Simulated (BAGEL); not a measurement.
**CH7BN2 (SMILES CB(N)N) at B3LYP/def2-SVP (density fitting with qzvpp-jkfit)**

What is the energy change on altering one bond length of CH7BN2 at B3LYP/def2-SVP (density fitting with qzvpp-jkfit)? 

The results are computed with BAGEL 1.2.2.

1 further run of the same task is left out (set aside as unsound or not needed). Runs told in other sessions of the task aren't counted.

**1. The structure to begin with**

CH7BN2 has 11 atoms, charge 0, and is taken as a singlet. SMILES: `CB(N)N`. The shape is that of a PBE0-D4/def2-TZVP optimisation.

Bond lengths: C1–B2 1.582 Å, B2–N3 1.416 Å, B2–N4 1.416 Å, C1–H5 1.093 Å, C1–H6 1.093 Å, C1–H7 1.096 Å, N3–H8 1.004 Å, N3–H9 1.003 Å, N4–H10 1.003 Å, N4–H11 1.004 Å. Some angles: C1–B2–N3 119.8°, C1–B2–N4 119.8°, N3–B2–N4 120.4°, B2–C1–H5 112.5°, B2–C1–H6 112.6°, B2–C1–H7 110.2°, B2–N3–H8 124.4°, B2–N3–H9 122.1°, B2–N4–H10 122.1°, B2–N4–H11 124.4°.

**2. The energy at B3LYP/def2-SVP (density fitting with qzvpp-jkfit)**

File job.json:

```json
{ "bagel": [

{
  "title": "molecule",
  "basis": "svp",
  "df_basis": "qzvpp-jkfit",
  "angstrom": true,
  "geometry": [
    { "atom": "C", "xyz": [   -0.697600,    1.164600,   -0.169800 ] },
    { "atom": "B", "xyz": [    0.096800,   -0.189500,    0.024000 ] },
    { "atom": "N", "xyz": [    0.158900,   -0.791900,    1.303700 ] },
    { "atom": "N", "xyz": [    0.762500,   -0.778300,   -1.078100 ] },
    { "atom": "H", "xyz": [   -1.103000,    1.271700,   -1.179500 ] },
    { "atom": "H", "xyz": [   -1.529900,    1.266600,    0.531700 ] },
    { "atom": "H", "xyz": [   -0.033800,    2.019900,   -0.001700 ] },
    { "atom": "H", "xyz": [    0.670200,   -1.631100,    1.510900 ] },
    { "atom": "H", "xyz": [   -0.304800,   -0.397700,    2.100700 ] },
    { "atom": "H", "xyz": [    0.733200,   -0.374600,   -1.995600 ] },
    { "atom": "H", "xyz": [    1.313000,   -1.616700,   -1.025700 ] }
  ]
},
{ "title": "ks", "xc_func": "b3lyp" },
{ "title": "print", "file": "orbitals.molden", "orbitals": true }

]}
```

Run with:

```sh
$ BAGEL_NUM_THREADS=1 BAGEL job.json > job.out
```

The program printed:

```text
* using 1 threads per process

  ===============================================================
  ===============================================================

  *** Geometry ***

  { "atom" : "C", "xyz" : [     -1.318273,      2.200775,     -0.320875 ] },
  { "atom" : "B", "xyz" : [      0.182925,     -0.358103,      0.045353 ] },
  { "atom" : "N", "xyz" : [      0.300277,     -1.496474,      2.463636 ] },
  { "atom" : "N", "xyz" : [      1.440916,     -1.470774,     -2.037314 ] },
  { "atom" : "H", "xyz" : [     -2.084368,      2.403165,     -2.228932 ] },
  { "atom" : "H", "xyz" : [     -2.891092,      2.393527,      1.004767 ] },
  { "atom" : "H", "xyz" : [     -0.063873,      3.817058,     -0.003213 ] },
  { "atom" : "H", "xyz" : [      1.266494,     -3.082332,      2.855187 ] },
  { "atom" : "H", "xyz" : [     -0.575989,     -0.751544,      3.969748 ] },
  { "atom" : "H", "xyz" : [      1.385547,     -0.707891,     -3.771137 ] },
  { "atom" : "H", "xyz" : [      2.481210,     -3.055120,     -1.938292 ] },

  Number of auxiliary basis functions:      430

  Since a DF basis is specified, we compute 2- and 3-index integrals:
    o Being stored without compression. Storage requirement is 0.028 GB

  Number of basis functions:       91
  Number of electrons      :       32

    * METHOD: MOLECULE                             0.15

  *** Kohn-Sham DFT ***

    * Removing 20994 points whose weight is below 1.00e-10
    * Grid points: 142972

  === Nuclear Repulsion ===
   115.9972671056

       - DIIS with orbital gradients will be used.

  === KS iteration (b3lyp / svp) ===
      0       -144.38375855          0.11546652           0.28
      1       -106.16283463          0.15235935           0.28
      2       -140.54777389          0.13930442           0.28
      3       -167.19796216          0.07845058           0.29
      4       -175.56846534          0.04356360           0.28
      5       -176.51642629          0.01550081           0.28
      6       -176.41344481          0.02225926           0.28
      7       -176.56481150          0.01314568           0.27
      8       -176.64558840          0.00216607           0.28
      9       -176.64774954          0.00034431           0.28
     10       -176.64779963          0.00011716           0.28
     11       -176.64780583          0.00001982           0.28
     12       -176.64780597          0.00000718           0.28
     13       -176.64780599          0.00000315           0.28
     14       -176.64780599          0.00000160           0.28
     15       -176.64780599          0.00000041           0.28
     16       -176.64780599          0.00000003           0.28
     17       -176.64780599          0.00000002           0.28
     18       -176.64780599          0.00000000           0.28
    * SCF iteration converged.

    * Permanent dipole moment:
           (   -0.282648,     0.392301,    -0.069357) a.u.

    * METHOD: KS                                   5.94

    * METHOD: PRINT                                0.01

  ===============================================================
```

Wall time 6.3 s (1 thread of Arm Neoverse V2, shared host); peak memory 0.56 GiB.

**3. The distorted shape, same level**

File job.json:

```json
{ "bagel" : [

{
  "title" : "molecule",
  "basis" : "svp",
  "df_basis" : "qzvpp-jkfit",
  "angstrom" : "true",
  "geometry" : [
    { "atom" : "C", "xyz" : [   -0.636790,    1.148535,   -0.018345 ] },
    { "atom" : "B", "xyz" : [    0.157610,   -0.205565,    0.175455 ] },
    { "atom" : "N", "xyz" : [    0.219710,   -0.807965,    1.455155 ] },
    { "atom" : "N", "xyz" : [    0.823310,   -0.794365,   -0.926645 ] },
    { "atom" : "H", "xyz" : [   -1.103000,    1.271700,   -1.179500 ] },
    { "atom" : "H", "xyz" : [   -1.469090,    1.250535,    0.683155 ] },
    { "atom" : "H", "xyz" : [    0.027010,    2.003835,    0.149755 ] },
    { "atom" : "H", "xyz" : [    0.731010,   -1.647165,    1.662355 ] },
    { "atom" : "H", "xyz" : [   -0.243990,   -0.413765,    2.252155 ] },
    { "atom" : "H", "xyz" : [    0.794010,   -0.390665,   -1.844145 ] },
    { "atom" : "H", "xyz" : [    1.373810,   -1.632765,   -0.874245 ] }
  ]
},
{ "title" : "ks", "xc_func" : "b3lyp" },
{ "title" : "print", "file" : "orbitals.molden", "orbitals" : "true" }

]}
```

Run with:

```sh
$ BAGEL_NUM_THREADS=1 BAGEL job.json > job.out
```

The program printed:

```text
* using 1 threads per process

  ===============================================================
  ===============================================================

  *** Geometry ***

  { "atom" : "C", "xyz" : [     -1.203359,      2.170417,     -0.034667 ] },
  { "atom" : "B", "xyz" : [      0.297840,     -0.388462,      0.331562 ] },
  { "atom" : "N", "xyz" : [      0.415192,     -1.526833,      2.749844 ] },
  { "atom" : "N", "xyz" : [      1.555830,     -1.501132,     -1.751105 ] },
  { "atom" : "H", "xyz" : [     -2.084368,      2.403165,     -2.228932 ] },
  { "atom" : "H", "xyz" : [     -2.776178,      2.363169,      1.290976 ] },
  { "atom" : "H", "xyz" : [      0.051042,      3.786699,      0.282996 ] },
  { "atom" : "H", "xyz" : [      1.381409,     -3.112691,      3.141396 ] },
  { "atom" : "H", "xyz" : [     -0.461074,     -0.781903,      4.255956 ] },
  { "atom" : "H", "xyz" : [      1.500461,     -0.738250,     -3.484929 ] },
  { "atom" : "H", "xyz" : [      2.596125,     -3.085479,     -1.652084 ] },

  Number of auxiliary basis functions:      430

  Since a DF basis is specified, we compute 2- and 3-index integrals:
    o Being stored without compression. Storage requirement is 0.028 GB

  Number of basis functions:       91
  Number of electrons      :       32

    * METHOD: MOLECULE                             0.15

  *** Kohn-Sham DFT ***

    * Removing 20750 points whose weight is below 1.00e-10
    * Grid points: 143216

  === Nuclear Repulsion ===
   115.4293026820

       - DIIS with orbital gradients will be used.

  === KS iteration (b3lyp / svp) ===
      0       -144.51292659          0.11512147           0.28
      1       -107.03088376          0.15391854           0.28
      2       -140.86253140          0.13914030           0.28
      3       -167.71088994          0.07852777           0.27
      4       -175.47382566          0.04412560           0.28
      5       -176.47472059          0.01685846           0.27
      6       -176.36604731          0.02368310           0.28
      7       -176.52789548          0.01494073           0.28
      8       -176.63455910          0.00232668           0.28
      9       -176.63679561          0.00093005           0.29
     10       -176.63697213          0.00068883           0.28
     11       -176.63718347          0.00002275           0.28
     12       -176.63718369          0.00000529           0.28
     13       -176.63718370          0.00000130           0.28
     14       -176.63718371          0.00000045           0.28
     15       -176.63718371          0.00000004           0.28
     16       -176.63718371          0.00000001           0.27
    * SCF iteration converged.

    * Permanent dipole moment:
           (   -0.305702,     0.405927,    -0.126378) a.u.

    * METHOD: KS                                   5.35

    * METHOD: PRINT                                0.01

  ===============================================================
```

It took 5.7 s on 1 thread of Arm Neoverse V2, shared host; peak memory 0.56 GiB.

**4. Outcome**

At B3LYP/def2-SVP (density fitting with qzvpp-jkfit):

| quantity | value |
| --- | --- |
| first shape: total energy | -176.64781 Eh |
| first shape: dipole moment | 1.24 D |
| first shape: HOMO energy | -6.16 eV |
| first shape: LUMO energy | 1.42 eV |
| first shape: HOMO–LUMO gap | 7.58 eV |
| distorted shape: total energy | -176.63718 Eh |
| distorted shape: dipole moment | 1.33 D |
| distorted shape: HOMO energy | -6.18 eV |
| distorted shape: LUMO energy | 1.32 eV |
| distorted shape: HOMO–LUMO gap | 7.50 eV |
| energy change with the C1–H5 bond stretched from 1.093 to 1.257 Å | 0.289 eV |

**Reading.** With the C1–H5 bond stretched from 1.093 to 1.257 Å the energy rises by 0.29 eV (6.7 kcal/mol). The first shape isn't relaxed at this level, so the change isn't measured from a minimum.
